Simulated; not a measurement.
**AsH4NS: rigid scan of one bond angle, by script**

Wanted for AsH4NS: a rigid scan of one bond angle. SMILES: N[AsH]S.

Program: an electronic-structure code through its Python package. Level of theory: CAM-B3LYP/def2-SVP. These are calculated values, not measurements.

**1. The system**

Bond lengths: N1–As2 1.860 Å, As2–S3 2.245 Å, N1–H4 0.996 Å, N1–H5 1.097 Å, As2–H6 1.581 Å, S3–H7 1.452 Å. Angles: N1–As2–S3 89.9°, N1–As2–H6 92.2°, S3–As2–H6 92.9°, As2–N1–H4 109.3°, As2–N1–H5 107.2°, H4–N1–H5 104.9°, As2–S3–H7 92.8°.

The script holds or builds the structure itself.

**2. The code**

Input file ash4ns.py:

```python
import dft
from ase import Atoms

atoms = Atoms(["N", "As", "S", "H", "H", "H", "H"], positions=[
    (-0.8539, 0.4784, -0.8466),
    (-0.2626, -0.0878, 0.8238),
    (1.3775, -1.2647, -0.159),
    (-1.3838, -0.2493, -1.2729),
    (-1.5733, 1.2899, -0.6785),
    (0.6516, 1.1896, 1.001),
    (2.1057, -1.4242, 1.0865),
])

first = (
    dft.Crystal.molecule_from_ase(atoms).calculation()
    .basis(gaussian="def2-SVP")
    .functional("cam_b3lyp")
    .relax(force_tolerance=0.02, max_steps=80)
)
atoms.positions = first.run(threads=1, pin="off").report["positions_ang"]

rows = []
for angle in [90, 100, 110, 120, 135, 150, 165, 179]:
    bent = atoms.copy()
    bent.set_angle(1, 2, 6, angle, indices=[6])
    calc = (
        dft.Crystal.molecule_from_ase(bent).calculation()
        .basis(gaussian="def2-SVP")
        .functional("cam_b3lyp")
    )
    rows.append((angle, calc.run(threads=1, pin="off").report["free_energy_ev"]))
floor = min(e for _, e in rows)
for angle, e in rows:
    print(f"angle As1-S2-H6 = {angle:3d} deg   {1000 * (e - floor):9.1f} meV")
```

**3. The calls as engine input**

The engine receives this input (first run):

```yaml
crystal:
  periodic: [false, false, false]
  atoms:
    - { symbol: "N", position_ang: [-0.8539, 0.4784, -0.8466] }
    - { symbol: As, position_ang: [-0.2626, -0.0878, 0.8238] }
    - { symbol: S, position_ang: [1.3775, -1.2647, -0.159] }
    - { symbol: H, position_ang: [-1.3838, -0.2493, -1.2729] }
    - { symbol: H, position_ang: [-1.5733, 1.2899, -0.6785] }
    - { symbol: H, position_ang: [0.6516, 1.1896, 1.001] }
    - { symbol: H, position_ang: [2.1057, -1.4242, 1.0865] }
basis:
  gaussian:
    orbitals: def2-SVP
hamiltonian:
  xc: cam_b3lyp
relax:
  f_tol: 0.02
  max_steps: 80
```

**4. The run**

Command:

```bash
$ python ash4ns.py
```

Output:

```text
angle As1-S2-H6 =  90 deg         0.0 meV
angle As1-S2-H6 = 100 deg         4.8 meV
angle As1-S2-H6 = 110 deg       123.1 meV
angle As1-S2-H6 = 120 deg       339.1 meV
angle As1-S2-H6 = 135 deg       805.5 meV
angle As1-S2-H6 = 150 deg      1363.9 meV
angle As1-S2-H6 = 165 deg      1866.1 meV
angle As1-S2-H6 = 179 deg      2073.6 meV
```

It took 1.9 min on 1 thread of Arm Neoverse V1, shared host; peak memory 0.27 GiB.

**5. How the relaxation of run 0 went**

Relaxation path:

| step | energy from step 1 (eV) | largest force component (eV/Å) |
| --- | --- | --- |
| 1 | 0.0000 | 2.9248 |
| 2 | -0.2242 | 0.6907 |
| 3 | -0.3376 | 0.3285 |
| 4 | -0.4275 | 0.3147 |
| 5 | -0.4894 | 0.3582 |
| 6 | -0.5235 | 0.1942 |
| 7 | -0.5198 | 1.1072 |
| 8 | -0.5461 | 0.1624 |
| 9 | -0.5631 | 0.2914 |
| 10 | -0.5892 | 0.2144 |
| 11 | -0.5706 | 1.3567 |
| 12 | -0.6065 | 0.2582 |
| 13 | -0.6293 | 0.2581 |
| 14 | -0.6252 | 1.8422 |
| 15 | -0.6565 | 0.3572 |
| 16 | -0.6892 | 0.3378 |
| 17 | -0.7176 | 0.1706 |
| 18 | -0.7184 | 0.3432 |
| 19 | -0.7205 | 0.2390 |
| 20 | -0.7266 | 0.1121 |
| 21 | -0.7269 | 0.0616 |
| 22 | -0.7272 | 0.0209 |
| 23 | -0.7272 | 0.0093 |

Step 1 is the start. Steps 7, 11, 14 were tried and not accepted.

Before: Bond lengths: N1–As2 1.860 Å, As2–S3 2.245 Å, N1–H4 0.996 Å, N1–H5 1.097 Å, As2–H6 1.581 Å, S3–H7 1.452 Å. Angles: N1–As2–S3 89.9°, N1–As2–H6 92.2°, S3–As2–H6 92.9°, As2–N1–H4 109.3°, As2–N1–H5 107.2°, H4–N1–H5 104.9°, As2–S3–H7 92.8°.

After: Bond lengths: N1–As2 1.832 Å, As2–S3 2.280 Å, N1–H4 1.017 Å, N1–H5 1.018 Å, As2–H6 1.519 Å, S3–H7 1.349 Å. Angles: N1–As2–S3 105.9°, N1–As2–H6 94.3°, S3–As2–H6 90.5°, As2–N1–H4 112.9°, As2–N1–H5 116.8°, H4–N1–H5 109.5°, As2–S3–H7 94.5°.

Run 0 is this relaxation; the runs after it count from 1.

**6. What each run gave**

From the records of these 8 runs:

| run | energy from run 1 (eV) | SCF cycles | CPU time (s) |
| --- | --- | --- | --- |
| 1 | 0.0000 | 18 | 2.8 |
| 2 | 0.0048 | 18 | 2.8 |
| 3 | 0.1231 | 18 | 2.9 |
| 4 | 0.3391 | 18 | 2.9 |
| 5 | 0.8055 | 18 | 2.9 |
| 6 | 1.3639 | 18 | 2.9 |
| 7 | 1.8661 | 19 | 2.9 |
| 8 | 2.0736 | 20 | 3 |

**7. What came out**

```
                    quantity                    value
               runs compared                        8
angle As1-S2-H6 (as printed)  179 deg      2073.6 meV
```

In words: All 8 runs converged, in 18 to 20 cycles. Run 0: The relaxation took 19 moves; the largest shift is 1.105 Å, of atom 5 (H). So large a move can change the bonding: the results belong to the relaxed structure. The scan is rigid, and the energies are electronic, in a modest basis. The zero is the lowest point of the grid, which needn't be the minimum.
